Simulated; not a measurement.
**Ga2TeO3: one candidate of a structure search**

Aim: relax a trial structure of Ga2TeO3 and see where it ends.

Program: an electronic-structure code. Level of theory: DFT PBE, scalar-relativistic, plane waves, PAW. These are calculated values, not measurements.

### Step 1. The starting structure

It takes space group I4/mmm (No. 139, tetragonal). The conventional cell has a = 5.870 Å, b = 5.870 Å, c = 6.938 Å, α = 90.00°, β = 90.00°, γ = 90.00°. Ga (site symmetry -4m2) is surrounded by 2 O at 1.73 Å. Te (site symmetry 4/mmm) is surrounded by 4 O at 2.93 Å. Around O (site symmetry mmm) lie 2 Ga at 1.73 Å. O (site symmetry 4/mmm) is surrounded by 4 O at 2.93 Å.

Coordinates:

```xyz
6
Lattice="-2.9349 2.9349 3.4692 2.9349 -2.9349 3.4692 2.9349 2.9349 -3.4692" Properties=species:S:1:pos:R:3 pbc="T T T"
Ga    0.0000    2.9349    1.7346
Ga    2.9349    0.0000    1.7346
Te    0.0000    0.0000    0.0000
O     0.0000    2.9349    0.0000
O     2.9349    0.0000    0.0000
O     0.0000    0.0000    3.4692
```

Recipe of the guess: random cell by space group and Wyckoff sites (I4/mmm, No. 139). The dimensions are guesses.

### Step 2. The guess as it stands, on a coarse mesh

Contents of input.yaml:

```yaml
crystal:
  lattice:
    - [-2.93485182, 2.93485182, 3.46917721]
    - [2.93485182, -2.93485182, 3.46917721]
    - [2.93485182, 2.93485182, -3.46917721]
  atoms:
    - { symbol: Ga, position: [0.75, 0.25, 0.5] }
    - { symbol: Ga, position: [0.25, 0.75, 0.5] }
    - { symbol: Te, position: [0.0, 0.0, 0.0] }
    - { symbol: O, position: [0.5, 0.0, 0.5] }
    - { symbol: O, position: [0.0, 0.5, 0.5] }
    - { symbol: O, position: [0.5, 0.5, 0.0] }
basis:
  ecutwfc: 420
kpoints:
  mp_grid: { grid: [4, 4, 4] }
hamiltonian:
  xc: pbe
scf:
  occupations: { method: gaussian, width: 0.1 }
  lower_state_search: "off"
output:
  forces: true
  stress: true
  eigenvalues: true
```

The run is started by

```console
> dft run input.yaml --threads 1 --pin off --max-ram 2560MiB --backend cpu --events-out ev --progress --plain --runs-dir out
```

What it wrote, cut to the lines that bear on the results:

```text
Warning: RAYON_NUM_THREADS=1 ignored (pool sized by the plan → 1); use --threads N
[...]
Pseudopotentials: kind: paw
Pseudopotential: Ga, paw, valence charge 13, recommended cutoff 420 eV (normal), Ga.paw
Pseudopotential: Te, paw, valence charge 16, recommended cutoff 420 eV (normal), Te.paw
Pseudopotential: O, paw, valence charge 6, recommended cutoff 420 eV (normal), O.paw
Functional definition: PBE
[...]
Crystal: 6 atoms, lattice volume = 119.525 Å³
Basis set: ecut = 420 eV, 2339 PW (Γ), exchange–correlation on 80×80×80 points (8 copies of the dense FFT grid, shifted against one another)
Bands: 36, of which v1, the nominal top of the filled ones, is band 30 counted from 1 (29 counted from 0)
Symmetry: 16 space group operations
[...]
SCF converged after 9 iterations
Free energy (F): -16239.582659 eV
[...]
E sigma→0 (E₀):  -16239.560112 eV
Entropy (-TS):   -0.045092 eV (-7.515 meV/atom)
Fermi energy:    5.334150 eV
[...]
--- Forces (eV/Å), atoms counted from 1 ---
  atom   1  Ga     0.00000000    -0.00000000     0.00000000
  atom   2  Ga     0.00000000     0.00000000     0.00000000
  atom   3  Te     0.00000000     0.00000000    -0.00000000
  atom   4  O      0.00000000     0.00000000     0.00000000
  atom   5  O      0.00000000     0.00000000     0.00000000
  atom   6  O      0.00000000     0.00000000     0.00000000
[...]
--- Stress (GPa, compression-positive) ---
       -0.025656       0.000000       0.000000
        0.000000      -0.025656       0.000000
        0.000000       0.000000       3.254111
  P = ⅓ Tr σ = 1.0676 GPa (10.676 kbar)
--- Band table (eV; the first three rows and the last of 13) ---
[...]
```

Run time: 2.8 s. Hardware: 1 thread of AMD EPYC 7R43 (Zen 3), shared host; peak memory 0.46 GiB.

From the probe: pressure 1.1 GPa, largest force 0.00 eV/Å, gap on this mesh none (metal). A guess like this is first relaxed loosely on the coarse mesh.

### Step 3. Coarse relaxation

Edit input.yaml of step 2 so:

```diff
@@ -25 +25,6 @@
   eigenvalues: true
+relax:
+  adjacent_minimum: "off"
+  f_tol: 0.04
+  max_steps: 70
+  cell: { stress_tol: 0.4 }
```

The run is started by

```console
> dft run input.yaml --threads 1 --pin off --max-ram 2560MiB --backend cpu --events-out ev --progress --plain --runs-dir out
```

What it wrote:

```text
Warning: RAYON_NUM_THREADS=1 ignored (pool sized by the plan → 1); use --threads N
Engine: dft, x86_64-unknown-linux-gnu
Pseudopotentials: kind: paw
Pseudopotential: Ga, paw, valence charge 13, recommended cutoff 420 eV (normal), Ga.paw
Pseudopotential: Te, paw, valence charge 16, recommended cutoff 420 eV (normal), Te.paw
Pseudopotential: O, paw, valence charge 6, recommended cutoff 420 eV (normal), O.paw
Functional definition: PBE
  parameter kappa = 0.804
  parameter beta = 0.06672455060314922
  exchange = pbe_x(kappa = kappa, mu = beta*pi^2/3)
  correlation = pbe_c(beta = beta)
Crystal: 6 atoms, lattice volume = 119.525 Å³
Basis set: ecut = 420 eV, 2339 PW (Γ), exchange–correlation on 80×80×80 points (8 copies of the dense FFT grid, shifted against one another)
Bands: 36, of which v1, the nominal top of the filled ones, is band 30 counted from 1 (29 counted from 0)
Symmetry: 16 space group operations
Space group: I4/mmm (ITA 139), of the structure as read, at distance tolerance 4.9e-5 Å
k-points: 13 of 64
Non-local potential: Ga, projectors of the file, l = 0: 2, l = 1: 2, l = 2: 3, l = 3: 1
Non-local potential: Te, projectors of the file, l = 0: 2, l = 1: 2, l = 2: 2, l = 3: 2
Non-local potential: O, projectors of the file, l = 0: 2, l = 1: 2, l = 2: 1
PAW form: soft (Blöchl's): semilocal exchange-correlation on the pseudo side does not see the compensation charge
PAW one-centre angular grid: Ga, 590 points (default); XC on 64 Gauss nodes
PAW one-centre angular grid: Te, 590 points (default); XC on 64 Gauss nodes
PAW one-centre angular grid: O, 110 points (default); XC on 64 Gauss nodes
Initial density: superposition of atomic densities (neutral atoms: chi_scale 0, normalization atom), corrected by the library's trained network
Initial wavefunctions: pseudopotential atomic-orbital guess
Functional: x = pbe(κ = 0.804, μ = 0.2195149727645171), c = pbe(β = 0.06672455060314922)
SCF iter   1: F=—  HF=-16239.702634 eV  |F-HF|=—  |Δ(HF+E_count)|=         —  Δρ=3.15e-2  dr2=1.97e0  ethr=1.77e-3  ⟨swp⟩=6.9  Hψ=2087  notcnv=0
preconditioner: auto → LDOS  [metal: Δε(μ)=0.016 eV  Ē_g=12.836 eV  σ=0.100 eV  W_gap=0.09  n_scr=26 (ndim 8)  ℏωp=24.0 eV  f_vac=0.023  D(μ)=8.48/eV (n_scr^D=86)  β→1.0]
SCF iter   2: F=—  HF=-16239.613050 eV  |F-HF|=—  |Δ(HF+E_count)|=   8.96e-2  Δρ=1.54e-2  dr2=3.75e-1  ethr=1.77e-3  ⟨swp⟩=2.0  Hψ=619  notcnv=0  defer=11
SCF iter   3: F=—  HF=-16239.594833 eV  |F-HF|=—  |Δ(HF+E_count)|=   1.82e-2  Δρ=1.08e-2  dr2=5.71e-2  ethr=6.25e-4  ⟨swp⟩=2.5  Hψ=664  notcnv=0  defer=16
SCF iter   4: F=—  HF=-16239.584050 eV  |F-HF|=—  |Δ(HF+E_count)|=   1.08e-2  Δρ=2.69e-3  dr2=1.16e-2  ethr=9.51e-5  ⟨swp⟩=2.0  Hψ=836  notcnv=0  defer=16
SCF iter   5: F=—  HF=-16239.582771 eV  |F-HF|=—  |Δ(HF+E_count)|=   1.28e-3  Δρ=7.72e-4  dr2=1.11e-3  ethr=1.93e-5  ⟨swp⟩=2.0  Hψ=589  notcnv=0  defer=16
SCF iter   6: F=—  HF=-16239.582657 eV  |F-HF|=—  |Δ(HF+E_count)|=   1.14e-4  Δρ=2.32e-4  dr2=2.95e-5  ethr=1.86e-6  ⟨swp⟩=2.0  Hψ=607  notcnv=0  defer=16
SCF iter   7: F=—  HF=-16239.582657 eV  |F-HF|=—  |Δ(HF+E_count)|=   5.78e-8  Δρ=6.16e-5  dr2=6.17e-6  ethr=4.92e-8  ⟨swp⟩=2.6  Hψ=846  notcnv=0  defer=16
SCF iter   8: F=—  HF=-16239.582659 eV  |F-HF|=—  |Δ(HF+E_count)|=   1.45e-6  Δρ=1.92e-5  dr2=3.44e-7  ethr=1.03e-8  ⟨swp⟩=1.2  Hψ=454  notcnv=0  defer=16
SCF iter   9: F=-16239.582659 eV  HF=-16239.582659 eV  |F-HF|=8.37e-9  |Δ(HF+E_count)|=   8.96e-8  Δρ=3.99e-6  dr2=1.64e-8  ethr=1.67e-10  ⟨swp⟩=8.9  Hψ=1959  notcnv=0
SCF 1 converged in 9 iterations: F = -16239.582659 eV  dr2 = 1.64e-8
relax step   1: F+E_penalty+E_count = -16239.58265861 eV  Δ(F+E_penalty+E_count) = +0.000e0 eV  max|allowed force component| = 1.807e-19 eV/Å  Δτ_max = 0.0000 Å  P = +1.068 GPa  Ω = 119.525 Å³  (9 SCF iters, dr2 threshold 1.00e-7 eV, accepted)
Crystal: 6 atoms, lattice volume = 119.792 Å³
Initial density: handed on by an earlier stage of this run
Initial wavefunctions: those handed on with the density
iter 1 solved again at ethr=3.74e-6 eV; its pass at ethr=3.10e-3 eV (dr2=2.25e-3 eV) is discarded
SCF iter   1: F=—  HF=-16239.590089 eV  |F-HF|=—  |Δ(HF+E_count)|=         —  Δρ=1.39e-3  dr2=2.17e-3  ethr=3.74e-6  ⟨swp⟩=2.2  Hψ=2082  notcnv=0
preconditioner: auto → Kerker (q_TF=auto, 2.431 Å⁻¹)  [metal: Δε(μ)=0.034 eV  Ē_g=12.810 eV  σ=0.100 eV  W_gap=0.19  n_scr=26 (ndim 8)  ℏωp=24.0 eV  f_vac=0.008  D(μ)=9.32/eV (n_scr^D=104)]
SCF iter   2: F=—  HF=-16239.589729 eV  |F-HF|=—  |Δ(HF+E_count)|=   3.59e-4  Δρ=5.52e-4  dr2=5.05e-4  ethr=3.62e-6  ⟨swp⟩=2.0  Hψ=513  notcnv=0
SCF iter   3: F=—  HF=-16239.589623 eV  |F-HF|=—  |Δ(HF+E_count)|=   1.07e-4  Δρ=1.36e-4  dr2=4.76e-5  ethr=8.42e-7  ⟨swp⟩=2.0  Hψ=517  notcnv=0
SCF iter   4: F=—  HF=-16239.589615 eV  |F-HF|=—  |Δ(HF+E_count)|=   7.55e-6  Δρ=6.80e-5  dr2=3.39e-6  ethr=7.93e-8  ⟨swp⟩=2.0  Hψ=709  notcnv=0
SCF iter   5: F=—  HF=-16239.589611 eV  |F-HF|=—  |Δ(HF+E_count)|=   4.13e-6  Δρ=2.03e-5  dr2=9.33e-7  ethr=5.65e-9  ⟨swp⟩=2.0  Hψ=763  notcnv=0
SCF iter   6: F=-16239.589611 eV  HF=-16239.589611 eV  |F-HF|=2.08e-8  |Δ(HF+E_count)|=   1.39e-8  Δρ=7.14e-6  dr2=8.13e-8  ethr=1.00e-9  ⟨swp⟩=5.2  Hψ=1873  notcnv=0
SCF 2 converged in 6 iterations: F = -16239.589611 eV  dr2 = 8.13e-8
relax step   2: F+E_penalty+E_count = -16239.58961100 eV  Δ(F+E_penalty+E_count) = -6.952e-3 eV  max|allowed force component| = 9.396e-19 eV/Å  Δτ_max = 0.0000 Å  P = +0.662 GPa  Ω = 119.792 Å³  energy of the carried Pulay correction = -3.266e-4 eV  (6 SCF iters, dr2 threshold 6.00e-7 eV, accepted)
Crystal: 6 atoms, lattice volume = 119.042 Å³
Basis set: ecut = 420 eV, 2323 PW (Γ), exchange–correlation on 80×80×80 points (8 copies of the dense FFT grid, shifted against one another)
iter 1 solved again at ethr=3.54e-5 eV; its pass at ethr=3.10e-3 eV (dr2=2.12e-2 eV) is discarded
SCF iter   1: F=—  HF=-16239.606635 eV  |F-HF|=—  |Δ(HF+E_count)|=         —  Δρ=4.19e-3  dr2=2.04e-2  ethr=3.54e-5  ⟨swp⟩=1.0  Hψ=2193  notcnv=0
preconditioner: auto → Kerker (q_TF=auto, 2.434 Å⁻¹)  [metal: Δε(μ)=0.019 eV  Ē_g=12.746 eV  σ=0.100 eV  W_gap=0.11  n_scr=26 (ndim 8)  ℏωp=24.1 eV  f_vac=0.004  D(μ)=10.59/eV (n_scr^D=144)]
SCF iter   2: F=—  HF=-16239.603088 eV  |F-HF|=—  |Δ(HF+E_count)|=   3.55e-3  Δρ=1.71e-3  dr2=4.86e-3  ethr=3.39e-5  ⟨swp⟩=1.9  Hψ=497  notcnv=0
SCF iter   3: F=—  HF=-16239.602078 eV  |F-HF|=—  |Δ(HF+E_count)|=   1.01e-3  Δρ=4.35e-4  dr2=4.77e-4  ethr=8.10e-6  ⟨swp⟩=2.5  Hψ=658  notcnv=0
SCF iter   4: F=—  HF=-16239.601966 eV  |F-HF|=—  |Δ(HF+E_count)|=   1.12e-4  Δρ=2.32e-4  dr2=5.40e-5  ethr=7.94e-7  ⟨swp⟩=2.0  Hψ=694  notcnv=0
SCF iter   5: F=—  HF=-16239.601932 eV  |F-HF|=—  |Δ(HF+E_count)|=   3.41e-5  Δρ=7.09e-5  dr2=8.32e-6  ethr=9.00e-8  ⟨swp⟩=2.0  Hψ=738  notcnv=0
SCF iter   6: F=—  HF=-16239.601933 eV  |F-HF|=—  |Δ(HF+E_count)|=   9.57e-7  Δρ=2.24e-5  dr2=8.32e-7  ethr=1.39e-8  ⟨swp⟩=2.6  Hψ=719  notcnv=0
SCF iter   7: F=-16239.601934 eV  HF=-16239.601934 eV  |F-HF|=5.68e-8  |Δ(HF+E_count)|=   3.18e-7  Δρ=6.79e-6  dr2=6.86e-8  ethr=1.00e-9  ⟨swp⟩=5.1  Hψ=1889  notcnv=0
SCF 3 converged in 7 iterations: F = -16239.601934 eV  dr2 = 6.86e-8
relax step   3: F+E_penalty+E_count = -16239.60193363 eV  Δ(F+E_penalty+E_count) = -1.232e-2 eV  max|allowed force component| = 1.590e-18 eV/Å  Δτ_max = 0.0000 Å  P = +0.026 GPa  Ω = 119.042 Å³  energy of the carried Pulay correction = +2.181e-3 eV  (7 SCF iters, dr2 threshold 6.00e-7 eV, accepted)
Initial wavefunctions: pseudopotential atomic-orbital guess (no wavefunctions were taken with the density)
iter 1 solved again at ethr=1.49e-7 eV; its pass at ethr=3.10e-3 eV (dr2=8.96e-5 eV) is discarded
SCF iter   1: F=—  HF=-16239.599366 eV  |F-HF|=—  |Δ(HF+E_count)|=         —  Δρ=1.89e-4  dr2=1.86e-6  ethr=1.49e-7  ⟨swp⟩=3.5  Hψ=3264  notcnv=0
preconditioner: auto → Kerker (q_TF=auto, 2.434 Å⁻¹)  [metal: Δε(μ)=0.020 eV  Ē_g=12.728 eV  σ=0.100 eV  W_gap=0.11  n_scr=26 (ndim 8)  ℏωp=24.1 eV  f_vac=0.005  D(μ)=10.19/eV (n_scr^D=128)]
SCF iter   2: F=—  HF=-16239.599787 eV  |F-HF|=—  |Δ(HF+E_count)|=   4.22e-4  Δρ=9.65e-5  dr2=5.25e-7  ethr=3.11e-9  ⟨swp⟩=2.2  Hψ=674  notcnv=0
SCF iter   3: F=—  HF=-16239.599934 eV  |F-HF|=—  |Δ(HF+E_count)|=   1.47e-4  Δρ=6.71e-6  dr2=1.99e-8  ethr=8.75e-10  ⟨swp⟩=2.0  Hψ=792  notcnv=0
SCF iter   4: F=—  HF=-16239.599935 eV  |F-HF|=—  |Δ(HF+E_count)|=   3.20e-7  Δρ=2.44e-6  dr2=7.99e-9  ethr=3.32e-11  ⟨swp⟩=2.0  Hψ=760  notcnv=0
iter 5 did not close the SCF: its close was put off for the readings that it lacked (scf_convergence_deferred on its scf_iter line)
SCF iter   5: F=-16239.599935 eV  HF=-16239.599935 eV  |F-HF|=1.66e-9  |Δ(HF+E_count)|=   2.47e-9  Δρ=1.18e-6  dr2=3.17e-9  ethr=1.33e-11  ⟨swp⟩=2.0  Hψ=607  notcnv=0
SCF iter   6: F=-16239.599935 eV  HF=-16239.599935 eV  |F-HF|=2.11e-10  |Δ(HF+E_count)|=   2.10e-9  Δρ=5.61e-7  dr2=4.89e-10  ethr=5.28e-12  ⟨swp⟩=2.8  Hψ=1530  notcnv=0
SCF 4 converged in 6 iterations: F = -16239.599935 eV  dr2 = 4.89e-10
relax step   4: F+E_penalty+E_count = -16239.59993473 eV  Δ(F+E_penalty+E_count) = +1.999e-3 eV  max|allowed force component| = 1.590e-18 eV/Å  Δτ_max = 0.0000 Å  P = +0.002 GPa  Ω = 119.042 Å³  stress off target by 2.66e-1 GPa  SCF on the basis re-selected at this cell (its energy is not comparable with the rows above)  (6 SCF iters)
basis re-selected at this cell: Δ(F+E_penalty+E_count) = +1.999e-3 eV, ΔP = -0.025 GPa vs the last step (what re-selecting the basis moved, of the pressure what is left beyond the Pulay correction that the steps carried, after the strain that the cell walked since its last selection, with what the two solves' SCF thresholds leave and, on support functions, any second-order correction that the steps lacked; it is no measure of the basis error at this ecutwfc). This SCF's stress stands 2.66e-1 GPa from its target on what of the cell is left free (relax.cell.stress_tol is 4.00e-1 GPa) and its largest allowed force component is 1.59e-18 eV/Å (relax.f_tol is 4.00e-2 eV/Å): within both
SCF converged after 6 iterations
Free energy (F): -16239.599935 eV
Harris-Foulkes:  -16239.599935 eV  (|F-HF|=2.11e-10)
Internal energy: -16239.548977 eV  (E = F + TS)
E sigma→0 (E₀):  -16239.574456 eV
Entropy (-TS):   -0.050958 eV (-8.493 meV/atom)
Fermi energy:    5.394474 eV
--- Per-component energies (eV) ---
  E_band       = -558.171024
  E_kinetic    = 921.728819
  E_local      = -6925.999676  (includes V_loc(G=0)·N_el)
  E_nonlocal   = 692.177874
  E_hartree    = 3281.870407
  E_xc         = -473.803957
  E_vxc        = -489.169029  (∫ρ·V_xc dr)
  E_paw        = -9120.132705  (= ΣΔE_a)
  E_vpaw       = -1320.656195  (= ΣTr[D̂ρ^β])
  E_aug_tail   = 0.006678  (compensation charges beyond the density's cutoff)
  E_ewald      = -4615.396418
  E_smearing   = -0.050958  (= −TS)
  E_closure    = -0.000000  (closes the sum)
  Σ components = -16239.599935   (vs F -16239.599935, Δ=0.00e0)
--- Forces (eV/Å), atoms counted from 1 ---
  atom   1  Ga    -0.00000000    -0.00000000     0.00000000
  atom   2  Ga     0.00000000    -0.00000000     0.00000000
  atom   3  Te    -0.00000000     0.00000000     0.00000000
  atom   4  O      0.00000000     0.00000000     0.00000000
  atom   5  O      0.00000000     0.00000000     0.00000000
  atom   6  O     -0.00000000     0.00000000     0.00000000
  max |Σ_I F_I| component: 3.47e-18 eV/Å
--- Stress (GPa, compression-positive) ---
       -0.130275      -0.000000       0.000000
       -0.000000      -0.130275      -0.000000
        0.000000       0.000000       0.265630
  P = ⅓ Tr σ = 0.0017 GPa (0.017 kbar)
--- Band table (eV; the first three rows and the last of 13) ---
  k-point 0: bands = ["-31.4645", "-31.4631", "-31.3770", "-31.3770", "-31.3407", "-15.0026", "-13.7805", "-10.7981", "-10.2806", "-10.2722", "-10.2656", "-10.2605", "-10.2163", "-10.2163", "-10.1147", "-10.1147", "-9.7011", "-9.0558", "-4.9335", "-2.7709", "-1.3678", "0.5052", "0.5052", "1.7061", "1.7061", "3.5783", "3.6629", "5.3684", "5.3684", "5.6177", "5.9902", "5.9902", "6.3929", "6.3929", "9.4377", "10.6532"]
  k-point 1: bands = ["-31.4645", "-31.4631", "-31.3770", "-31.3770", "-31.3407", "-14.9870", "-13.7941", "-10.7984", "-10.2762", "-10.2695", "-10.2679", "-10.2649", "-10.2234", "-10.2118", "-10.1164", "-10.1146", "-9.6735", "-9.0581", "-5.1247", "-2.8693", "-1.3428", "0.8345", "0.9599", "1.7701", "1.9195", "3.0055", "3.2593", "5.1756", "5.2008", "5.3912", "5.5232", "5.9213", "7.0875", "7.8036", "9.4675", "9.6725"]
  k-point 2: bands = ["-31.4645", "-31.4631", "-31.3770", "-31.3769", "-31.3407", "-14.9713", "-13.8076", "-10.7988", "-10.2719", "-10.2701", "-10.2693", "-10.2669", "-10.2306", "-10.2074", "-10.1182", "-10.1144", "-9.6450", "-9.0595", "-5.3057", "-2.9623", "-1.3175", "1.2192", "1.4465", "2.2854", "2.2925", "2.3445", "2.6124", "4.2223", "5.0034", "5.2660", "5.5057", "6.3060", "7.9291", "8.4840", "9.3757", "9.5651"]
  k-point 12: bands = ["-31.4645", "-31.4632", "-31.3769", "-31.3769", "-31.3407", "-14.9495", "-13.8485", "-10.7996", "-10.2877", "-10.2777", "-10.2635", "-10.2623", "-10.2092", "-10.2092", "-10.1175", "-10.1175", "-9.6117", "-9.0229", "-4.8894", "-3.2896", "-1.2924", "-0.1275", "-0.1275", "2.0520", "2.0520", "3.3690", "4.5750", "5.2523", "5.2523", "5.6451", "5.8712", "5.8712", "8.8467", "8.8467", "9.4944", "10.5161"]
--- Relaxed structure (3 steps of the walk, 3 accepted, 1 SCFs on fresh bases) ---
  F+E_penalty+E_count = -16239.59993473 eV   max|allowed force component| = 1.590e-18 eV/Å   (the final SCF, on the basis selected at the relaxed cell)
  cell:  # Å, volume = 119.0420 Å³
    - [-2.909862865407038, 2.909862865407038, 3.5147562621779653]
    - [2.909862865407038, -2.909862865407038, 3.5147562621779653]
    - [2.909862865407038, 2.909862865407038, -3.5147562621779653]
  atoms:
    - { symbol: Ga, position: [0.7499999999999999, 0.25000000000000006, 0.49999999999999994] }
    - { symbol: Ga, position: [0.25000000000000006, 0.7499999999999999, 0.49999999999999994] }
    - { symbol: Te, position: [-2.9296662490975006e-37, 9.032279806812142e-35, 8.540354249003739e-35] }
    - { symbol: O, position: [0.5, -8.520195265430676e-35, 0.5] }
    - { symbol: O, position: [7.85257785252492e-35, 0.5, 0.5] }
    - { symbol: O, position: [0.5, 0.5, -2.9551678013210956e-34] }
```

It took 11 s on 1 thread of AMD EPYC 7R43 (Zen 3), shared host; peak memory 0.47 GiB.

Step by step:

| step | energy from step 1 (eV/cell) | largest force component (eV/Å) | pressure (GPa) | volume (Å³) |
| --- | --- | --- | --- | --- |
| 1 | 0.0000 | 0.0000 | 1.07 | 119.53 |
| 2 | -0.0070 | 0.0000 | 0.66 | 119.79 |
| 3 | -0.0193 | 0.0000 | 0.03 | 119.04 |
| 4 | -0.0173 | 0.0000 | 0.00 | 119.04 |

Step 1 is the start. Step 4 repeats the geometry before it on a plane-wave basis chosen anew for that cell, so its energy need not be comparable with the rows above.

Lengths and angles in the start's conventional setting:

|  | before | after | change |
| --- | --- | --- | --- |
| a (Å) | 5.870 | 5.820 | -0.9 % |
| b (Å) | 5.870 | 5.820 | -0.9 % |
| c (Å) | 6.938 | 7.030 | +1.3 % |
| volume (Å³/atom) | 19.92 | 19.84 | -0.4 % |
| shortest distance (Å) | 1.735 | 1.757 | +1.3 % |
| space group (0.01 Å) | I4/mmm | I4/mmm | same |

The run keeps the 16 symmetry operations of the start, so it could not have lowered the symmetry.

(Part 1 of 3 ends here.)
